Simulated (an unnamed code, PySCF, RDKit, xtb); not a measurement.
# C3H5F2In: ranking a sample of isomers, part 2 of 2

Which of a sample of isomers of C3H5F2In is the most stable in the gas at 298.15 K, and what are its properties? The sample is small against all isomers, and the most stable one of this formula need not be in it.

xtb, the unnamed code and PySCF; isolated molecules. The steps go on from the part before.

### 10 c738a at MP2/def2-TZVPP

Input file input.yaml:

```yaml
crystal:
  periodic: [false, false, false]
  atoms:
    - {symbol: C, position_ang: [-1.558606, 0.109604, 0.201710]}
    - {symbol: C, position_ang: [-0.114845, 0.202176, -0.155540]}
    - {symbol: C, position_ang: [0.470290, 1.098374, -0.963580]}
    - {symbol: F, position_ang: [-2.604925, 2.728408, -1.632460]}
    - {symbol: F, position_ang: [-0.114758, 4.042496, -3.108569]}
    - {symbol: In, position_ang: [-0.660416, 2.606085, -1.905652]}
    - {symbol: H, position_ang: [-2.170403, 0.886697, -0.284727]}
    - {symbol: H, position_ang: [-1.689204, 0.194587, 1.293346]}
    - {symbol: H, position_ang: [-1.960446, -0.878092, -0.078920]}
    - {symbol: H, position_ang: [0.533986, -0.558472, 0.305180]}
    - {symbol: H, position_ang: [1.548165, 1.059437, -1.145512]}
basis:
  gaussian:
    orbitals: def2-TZVPP
magnetization:
  spin_polarized: false
  initial_magnetization: 0
correlation:
  method: mp2
  frozen_orbitals: {F: 1, In: 4, H: 0, C: 1}
```

Run with:

```
$ dft run input.yaml --threads 2 --pin off --max-ram 5220MiB --events-out events.jsonl --progress --plain --runs-dir runs
```

Standard output:

```text
Warning: RAYON_NUM_THREADS=2 ignored (pool sized by the plan → 2); use --threads N
Functional definition: HF
  name "HF"
  exchange = exact_x
  correlation = 0
1852 factors; integrals over basis functions are off by at most 1.0e-3 eV
mean field evaluation 1: about -13729.7054 eV, gradient 5.3e1 eV
mean field evaluation 2: about -13729.8529 eV, gradient 5.3e1 eV
mean field evaluation 4: about -13735.4862 eV, gradient 4.2e0 eV
mean field evaluation 8: about -13735.5761 eV, gradient 3.7e-1 eV
mean field -13735.57693653 eV, -504.7731421089 hartree, gradient 9.6e-6 eV, S^2 0.000000; 0 other end points of the search recorded, 0 dependent functions left out
9 core orbitals not correlated: weight in the atoms' cores, before any rotation towards them, 1.000 or more for the frozen orbitals, at most 0.000 for the correlated occupied ones
reference -13735.57693653 eV, -504.7731421089 hartree; 22, 22 occupied and 244, 244 virtual orbitals, 1852 factors
second order -34.90489913 eV of doubles, -0.00000000 eV of singles
Total energy: -13770.48183565 eV, -506.0558734923 hartree
```

It took 9.9 s on 2 threads of Arm Neoverse V1, shared host; peak memory 0.79 GiB.

### 11 c379c at CCSD(T)/def2-SVP

Input file input.yaml:

```yaml
crystal:
  periodic: [false, false, false]
  atoms:
    - {symbol: C, position_ang: [-1.300248, 2.186126, 1.328915]}
    - {symbol: C, position_ang: [-0.905001, 0.940838, 1.043732]}
    - {symbol: C, position_ang: [-0.188500, 0.530328, -0.192085]}
    - {symbol: F, position_ang: [-2.601370, -2.077419, -1.070760]}
    - {symbol: F, position_ang: [-1.979582, 0.045505, -3.356392]}
    - {symbol: In, position_ang: [-1.546726, -0.492799, -1.525286]}
    - {symbol: H, position_ang: [-1.107860, 3.021236, 0.647256]}
    - {symbol: H, position_ang: [-1.824180, 2.413100, 2.260170]}
    - {symbol: H, position_ang: [-1.125687, 0.140979, 1.761756]}
    - {symbol: H, position_ang: [0.214480, 1.380207, -0.760896]}
    - {symbol: H, position_ang: [0.618230, -0.191394, 0.005006]}
basis:
  gaussian: {orbitals: def2-SVP}
correlation: {method: ccsd_t, frozen_orbitals: {F: 1, In: 4, H: 0, C: 1}}
```

Run with:

```
$ dft run input.yaml --threads 2 --pin off --max-ram 5220MiB --events-out events.jsonl --progress --plain --runs-dir runs
```

Standard output, shortened:

```text
Warning: RAYON_NUM_THREADS=2 ignored (pool sized by the plan → 2); use --threads N
[... 2 set-up lines as earlier in the session ...]
[...]
1291 factors; integrals over basis functions are off by at most 1.3e-3 eV
[...]
mean field -13724.71803787 eV, -504.3740849438 hartree, gradient 2.3e-6 eV, S^2 0.000000; 0 other end points of the search recorded, 0 dependent functions left out
9 core orbitals not correlated: weight in the atoms' cores, before any rotation towards them, 1.000 or more for the frozen orbitals, at most 0.000 for the correlated occupied ones
reference -13724.71803787 eV, -504.3740849438 hartree; 22, 22 occupied and 90, 90 virtual orbitals, 1291 factors
second order -23.64865578 eV of doubles, -0.00000000 eV of singles
cycle   1  -23.91787631 eV  change   -2.7e-1 eV  update   1.3e-1
[...]
cycle   9  -24.70740622 eV  change    1.9e-5 eV  update   4.2e-5
perturbative correction -0.67895490 eV, -0.0249511325 hartree
Total energy: -13750.10439899 eV, -505.3070165075 hartree
```

It took 32 s on 2 threads of Arm Neoverse V1, shared host; peak memory 0.83 GiB.

### 12 Free energies and the winner

Energies in kcal/mol from c738a; G adds the thermal terms to the CCSD(T)/def2-SVP + MP2/def2-TZVPP - MP2/def2-SVP energy. The columns left of the relaxed level are at the tight-binding geometries.

```tsv
label	SMILES	spin	GFN2-xTB	HF/STO-3G	r2SCAN-D4/def2-SVP	PBE0-D4/def2-SVP	HF/def2-SVP	MP2/def2-SVP	CCSD(T)/def2-SVP + MP2/def2-TZVPP - MP2/def2-SVP	G	share at equilibrium	T1
c738a	CC=[CH][In]([F])[F]	singlet	0.0	0.0	0.0	0.0	0.0	0.0	0.0	0.0	89.0 %	0.014
c379c	C=C[CH2][In]([F])[F]	singlet	0.1	12.9	4.3	3.0	2.9	2.8	1.8	1.2	11.0 %	0.014
```

Lowest found: c738a, `CC=[CH][In]([F])[F]`, a singlet. Bond lengths: C1–C2 1.490 Å, C2–C3 1.341 Å, C3–In6 2.107 Å, F4–In6 1.967 Å, F5–In6 1.951 Å, C1–H7 1.102 Å, C1–H8 1.103 Å, C1–H9 1.103 Å, C2–H10 1.101 Å, C3–H11 1.094 Å. Some angles: C1–C2–C3 127.5°, C2–C3–In6 120.9°, C3–In6–F4 120.9°, C3–In6–F5 130.7°, F4–In6–F5 108.4°, C1–C2–H10 115.3°, C3–C2–H10 117.2°, C2–C1–H7 112.8°, C2–C1–H8 110.3°, C2–C1–H9 110.3°.

```xyz
11

C    -1.5586    0.1096    0.2017
C    -0.1148    0.2022   -0.1555
C     0.4703    1.0984   -0.9636
F    -2.6049    2.7284   -1.6325
F    -0.1148    4.0425   -3.1086
In   -0.6604    2.6061   -1.9057
H    -2.1704    0.8867   -0.2847
H    -1.6892    0.1946    1.2933
H    -1.9604   -0.8781   -0.0789
H     0.5340   -0.5585    0.3052
H     1.5482    1.0594   -1.1455
```

### 13 Density, orbitals and dipole (PBE0/def2-SVPD)

Input file input.yaml:

```yaml
crystal:
  periodic: [false, false, false]
  atoms:
    - {symbol: C, position_ang: [-1.558606, 0.109604, 0.201710]}
    - {symbol: C, position_ang: [-0.114845, 0.202176, -0.155540]}
    - {symbol: C, position_ang: [0.470290, 1.098374, -0.963580]}
    - {symbol: F, position_ang: [-2.604925, 2.728408, -1.632460]}
    - {symbol: F, position_ang: [-0.114758, 4.042496, -3.108569]}
    - {symbol: In, position_ang: [-0.660416, 2.606085, -1.905652]}
    - {symbol: H, position_ang: [-2.170403, 0.886697, -0.284727]}
    - {symbol: H, position_ang: [-1.689204, 0.194587, 1.293346]}
    - {symbol: H, position_ang: [-1.960446, -0.878092, -0.078920]}
    - {symbol: H, position_ang: [0.533986, -0.558472, 0.305180]}
    - {symbol: H, position_ang: [1.548165, 1.059437, -1.145512]}
basis:
  gaussian:
    orbitals: def2-SVPD
hamiltonian:
  xc: {name: PBE0}
output:
  forces: true
  orbitals: {seedname: orbitals}
```

Run with:

```
$ dft run input.yaml --threads 2 --pin off --max-ram 5220MiB --events-out events.jsonl --progress --plain --runs-dir runs
```

Standard output, shortened:

```text
Warning: RAYON_NUM_THREADS=2 ignored (pool sized by the plan → 2); use --threads N
[... 2 set-up lines as earlier in the session ...]
[...]
1870 factors; integrals over basis functions are off by at most 1.1e-3 eV
[...]
mean field -13785.97465291 eV, -506.6252240252 hartree, gradient 3.8e-5 eV, S^2 0.000000; 0 other end points of the search recorded, 0 dependent functions left out
[...]
reference -13785.97469640 eV, -506.6252256235 hartree; 31, 31 occupied and 147, 147 virtual orbitals, 1870 factors
Total energy: -13785.97469640 eV, -506.6252256235 hartree
Atom 0 at    -1.558606     0.109604     0.201710 Å, force    -0.032732    -0.016417     0.018345 eV/Å
Atom 1 at    -0.114845     0.202176    -0.155540 Å, force     0.014806     0.000572     0.000981 eV/Å
Atom 2 at     0.470290     1.098374    -0.963580 Å, force     0.025666     0.004260    -0.009401 eV/Å
Atom 3 at    -2.604925     2.728408    -1.632460 Å, force    -0.228030     0.063154    -0.004834 eV/Å
Atom 4 at    -0.114758     4.042496    -3.108569 Å, force     0.074713     0.216706    -0.180612 eV/Å
Atom 5 at    -0.660416     2.606085    -1.905652 Å, force     0.168275    -0.269919     0.174082 eV/Å
Atom 6 at    -2.170403     0.886697    -0.284727 Å, force     0.030237    -0.069764     0.048781 eV/Å
Atom 7 at    -1.689204     0.194587     1.293346 Å, force     0.004358    -0.001606    -0.035600 eV/Å
Atom 8 at    -1.960446    -0.878092    -0.078920 Å, force     0.012483     0.032374     0.006680 eV/Å
Atom 9 at     0.533986    -0.558472     0.305180 Å, force    -0.022926     0.043499    -0.030113 eV/Å
Atom 10 at     1.548165     1.059437    -1.145512 Å, force    -0.046850    -0.002860     0.011690 eV/Å
Dipole moment:     0.460035    -0.801831     0.529760 e Å
```

Run time: 7.8 s. Hardware: 2 threads of Arm Neoverse V1, shared host; peak memory 0.57 GiB.

### 14 Electronic excitations (TD-PBE0/def2-SVPD)

An in-house driver calls PySCF's response routines at TD-PBE0/def2-SVPD; it has no typed input.

Standard output:

```text
coarse grid: 46592 points
cycle   1  E = -504.9303586171  dE = -1.971e+01  |g| = 2.442e+00  |ddm| = 2.256e+01
cycle   2  E = -447.6949133471  dE =  5.724e+01  |g| = 1.137e+01  |ddm| = 1.814e+02
cycle   3  E = -506.5171700601  dE = -5.882e+01  |g| = 6.906e-01  |ddm| = 1.818e+02
cycle   4  E = -506.3904314060  dE =  1.267e-01  |g| = 1.113e+00  |ddm| = 1.998e+00
cycle   5  E = -506.6222598973  dE = -2.318e-01  |g| = 1.075e-01  |ddm| = 1.060e+00
cycle   6  E = -506.6244102816  dE = -2.150e-03  |g| = 6.118e-02  |ddm| = 2.823e-01
cycle   7  E = -506.6251975964  dE = -7.873e-04  |g| = 1.959e-02  |ddm| = 1.312e-01
cycle   8  E = -506.6252621103  dE = -6.451e-05  |g| = 1.058e-02  |ddm| = 4.359e-02
cycle   9  E = -506.6252860020  dE = -2.389e-05  |g| = 9.965e-04  |ddm| = 1.330e-02
cycle  10  E = -506.6252862364  dE = -2.344e-07  |g| = 3.572e-04  |ddm| = 3.843e-03
final grid: 97736 points
cycle  11  E = -506.6252350878  dE = -1.772e-07  |g| = 5.128e-04  |ddm| = 5.847e-03
cycle  12  E = -506.6252349847  dE =  1.031e-07  |g| = 8.080e-04  |ddm| = 2.294e-03
cycle  13  E = -506.6252351571  dE = -1.724e-07  |g| = 1.094e-04  |ddm| = 1.389e-03
cycle  14  E = -506.6252351597  dE = -2.560e-09  |g| = 2.055e-05  |ddm| = 1.711e-04
cycle  15  E = -506.6252351598  dE = -9.095e-11  |g| = 5.349e-06  |ddm| = 4.399e-05
converged SCF energy = -506.6252351598

Static polarisability (au): isotropic 69.178, principal 48.760 66.495 92.280

Singlet excitations
state   eV       nm        f      main configurations
  1   5.4086    229.2   0.00667   H->L+1 0.97
  2   5.8479    212.0   0.09220   H->L 0.89
  3   5.8844    210.7   0.00961   H-1->L 0.96
  4   6.4588    192.0   0.41611   H-1->L+1 0.81
  5   6.8540    180.9   0.01895   H-2->L+1 0.88
  6   6.9127    179.4   0.00003   H-3->L+1 0.94
  7   7.0132    176.8   0.00013   H-2->L 0.96
  8   7.2901    170.1   0.03924   H-5->L+1 0.94

Triplet excitations (Tamm-Dancoff, eV): 4.0543 5.1249 5.2619
```

The roots found:

```tsv
excited state	energy (eV)	strength
1	5.409	0.0067
2	5.848	0.0922
3	5.884	0.0096
4	6.459	0.4161
5	6.854	0.0190
6	6.913	0.0000
7	7.013	0.0001
8	7.290	0.0392
```

### 15 The cation at the same geometry (PBE0/def2-SVPD)

Input file input.yaml:

```yaml
crystal:
  periodic: [false, false, false]
  atoms:
    - symbol: C
      position_ang: [-1.558606, 0.109604, 0.201710]
    - symbol: C
      position_ang: [-0.114845, 0.202176, -0.155540]
    - symbol: C
      position_ang: [0.470290, 1.098374, -0.963580]
    - symbol: F
      position_ang: [-2.604925, 2.728408, -1.632460]
    - symbol: F
      position_ang: [-0.114758, 4.042496, -3.108569]
    - symbol: In
      position_ang: [-0.660416, 2.606085, -1.905652]
    - symbol: H
      position_ang: [-2.170403, 0.886697, -0.284727]
    - symbol: H
      position_ang: [-1.689204, 0.194587, 1.293346]
    - symbol: H
      position_ang: [-1.960446, -0.878092, -0.078920]
    - symbol: H
      position_ang: [0.533986, -0.558472, 0.305180]
    - symbol: H
      position_ang: [1.548165, 1.059437, -1.145512]
basis:
  gaussian:
    orbitals: def2-SVPD
total_charge: 1
magnetization:
  spin_polarized: true
  initial_magnetization: 1
hamiltonian:
  xc: pbe0
```

Run with:

```
$ dft run input.yaml --threads 2 --pin off --max-ram 5220MiB --events-out events.jsonl --progress --plain --runs-dir runs
```

Standard output:

```text
Warning: RAYON_NUM_THREADS=2 ignored (pool sized by the plan → 2); use --threads N
[... 2 set-up lines as earlier in the session ...]
  parameter a = 0.25
  parameter kappa = 0.804
  parameter beta = 0.06672455060314922
  exchange = (1 - a)*pbe_x(kappa = kappa, mu = beta*pi^2/3) + a*exact_x
  correlation = pbe_c(beta = beta)
1612 factors; their error is unknown
mean field evaluation 1: about -13759.5215 eV, gradient 6.6e1 eV
mean field evaluation 2: about -13655.4719 eV, gradient 1.7e2 eV
mean field evaluation 4: about -13775.0767 eV, gradient 8.4e0 eV
mean field evaluation 8: about -13775.4375 eV, gradient 1.3e-1 eV
mean field evaluation 16: about -13775.5144 eV, gradient 2.6e-3 eV
mean field evaluation 32: about -13775.5144 eV, gradient 1.2e-5 eV
mean field -13775.51439180 eV, -506.2408165196 hartree, gradient 1.2e-5 eV, S^2 0.753205; 5 other end points of the search recorded, 0 dependent functions left out
reference -13775.51443841 eV, -506.2408182324 hartree; 31, 30 occupied and 147, 148 virtual orbitals, 1612 factors
Total energy: -13775.51443841 eV, -506.2408182324 hartree
```

Wall time 34 s (2 threads of Arm Neoverse V1, shared host); peak memory 0.97 GiB.

Difference from the parent: 10.46 eV.

### 16 The anion at the same geometry (PBE0/def2-SVPD)

Changes to input.yaml since step 15:

```diff
@@ -26,9 +26,6 @@
 basis:
-  gaussian:
-    orbitals: def2-SVPD
-total_charge: 1
-magnetization:
-  spin_polarized: true
-  initial_magnetization: 1
-hamiltonian:
-  xc: pbe0
+  gaussian: {orbitals: def2-SVPD}
+hamiltonian: {xc: pbe0}
+total_charge: -1
+magnetization: {spin_polarized: true, initial_magnetization: 1}
+scf: {lower_state_search: off}
```

Run with:

```
$ dft run input.yaml --threads 2 --pin off --max-ram 5220MiB --events-out events.jsonl --progress --plain --runs-dir runs
```

Standard output, shortened:

```text
Warning: RAYON_NUM_THREADS=2 ignored (pool sized by the plan → 2); use --threads N
[... 2 set-up lines as earlier in the session ...]
[...]
1612 factors; their error is unknown
[...]
mean field -13786.19111645 eV, -506.6331789135 hartree, gradient 2.9e-6 eV, S^2 0.764389; 0 other end points of the search recorded, 0 dependent functions left out
reference -13786.19115931 eV, -506.6331804887 hartree; 32, 31 occupied and 146, 147 virtual orbitals, 1612 factors
Total energy: -13786.19115931 eV, -506.6331804887 hartree
Checks for a lower state left out: stability, starts, cluster_reference, orbital_swaps, neighbouring_geometries, increment
```

It took 8.4 s on 2 threads of Arm Neoverse V1, shared host; peak memory 0.58 GiB.

Parent less the species with the added electron: 0.22 eV.

### 17 The triplet at the same geometry (PBE0/def2-SVPD)

Input file input.yaml:

```yaml
basis:
  gaussian:
    orbitals: def2-SVPD
crystal:
  periodic: [false, false, false]
  atoms:
    - {symbol: C, position_ang: [-1.558606, 0.109604, 0.201710]}
    - {symbol: C, position_ang: [-0.114845, 0.202176, -0.155540]}
    - {symbol: C, position_ang: [0.470290, 1.098374, -0.963580]}
    - {symbol: F, position_ang: [-2.604925, 2.728408, -1.632460]}
    - {symbol: F, position_ang: [-0.114758, 4.042496, -3.108569]}
    - {symbol: In, position_ang: [-0.660416, 2.606085, -1.905652]}
    - {symbol: H, position_ang: [-2.170403, 0.886697, -0.284727]}
    - {symbol: H, position_ang: [-1.689204, 0.194587, 1.293346]}
    - {symbol: H, position_ang: [-1.960446, -0.878092, -0.078920]}
    - {symbol: H, position_ang: [0.533986, -0.558472, 0.305180]}
    - {symbol: H, position_ang: [1.548165, 1.059437, -1.145512]}
magnetization:
  spin_polarized: true
  initial_magnetization: 2
hamiltonian:
  xc: pbe0
```

Run with:

```
$ dft run input.yaml --threads 2 --pin off --max-ram 5220MiB --events-out events.jsonl --progress --plain --runs-dir runs
```

Standard output, shortened:

```text
Warning: RAYON_NUM_THREADS=2 ignored (pool sized by the plan → 2); use --threads N
[... 7 set-up lines as earlier in the session ...]
1612 factors; their error is unknown
mean field evaluation 1: about -13771.8131 eV, gradient 4.9e1 eV
mean field evaluation 2: about -13754.2498 eV, gradient 8.5e1 eV
mean field evaluation 4: about -13781.7921 eV, gradient 4.4e0 eV
mean field evaluation 8: about -13781.8863 eV, gradient 1.1e-1 eV
mean field evaluation 16: about -13781.9754 eV, gradient 1.4e-3 eV
mean field -13781.97541415 eV, -506.4782547115 hartree, gradient 3.1e-5 eV, S^2 2.007858; 2 other end points of the search recorded, 0 dependent functions left out
reference -13781.97545728 eV, -506.4782562964 hartree; 32, 30 occupied and 146, 148 virtual orbitals, 1612 factors
Total energy: -13781.97545728 eV, -506.4782562964 hartree
```

Run time: 13 s. Hardware: 2 threads of Arm Neoverse V1, shared host; peak memory 0.66 GiB.

It lies 4.00 eV above the singlet.

### 18 What came out

The summary covers parts 1 to 2.

| quantity | value |
| --- | --- |
| lowest structure found | CC=[CH][In]([F])[F], singlet |
| next finalist | C=C[CH2][In]([F])[F], singlet, 1.2 kcal/mol higher in G |
| share at equilibrium, among the finalists | 89.0 % |
| funnel | 67 starts, 43 minima at GFN2-xTB, 13 screening runs, 4 relaxed, 2 ranked |
| dipole moment (PBE0/def2-SVPD) | 5.12 D |
| HOMO energy (PBE0/def2-SVPD) | -8.46 eV |
| LUMO energy (PBE0/def2-SVPD) | -1.80 eV |
| HOMO–LUMO gap (PBE0/def2-SVPD) | 6.66 eV |
| lowest excitation (TD-PBE0/def2-SVPD) | 5.41 eV (f = 0.007) |
| strongest of the states computed, same level | 6.46 eV (f = 0.416) |
| lowest triplet excitation, same level, Tamm-Dancoff | 4.05 eV |
| vertical ionisation energy | 10.46 eV |
| vertical electron affinity | 0.22 eV |
| vertical triplet less singlet | +4.00 eV |

What this shows: The search ends on `CC=[CH][In]([F])[F]`. Its margin of 1.2 kcal/mol is inside the likely error of CCSD(T)/def2-SVP + MP2/def2-TZVPP - MP2/def2-SVP with harmonic terms (about 1.5 kcal/mol), so the order of the first two is not settled. With 6 minima in the window unscreened, the next finalist need not be the second lowest, and margin and share hold for the finalists alone. r2SCAN-D4/def2-SVP, PBE0-D4/def2-SVP, HF/def2-SVP and MP2/def2-SVP already put its bonding pattern lowest among the structures in one piece; GFN2-xTB favours the singlet [F][In]([F])[CH]1CC1 (c827a, not a finalist); HF/STO-3G favours the singlet [F][CH]([F])[CH2][CH2][In] ‡ (c217b, not a finalist). Spin-orbit coupling, which matters for elements this heavy, is left out. 6 minima inside the window were never screened. A loose complex, c597a, lay -3.0 kcal/mol from the best structure in one piece at the screening level; it was neither relaxed nor ranked, and may be the true minimum. The search is not exhaustive (a finite list of starts, one conformer a finalist), so a lower isomer can't be ruled out.

‡ marks the bonded skeleton alone, with all bonds drawn single: no Lewis structure was assigned that passes a check against the bond lengths.
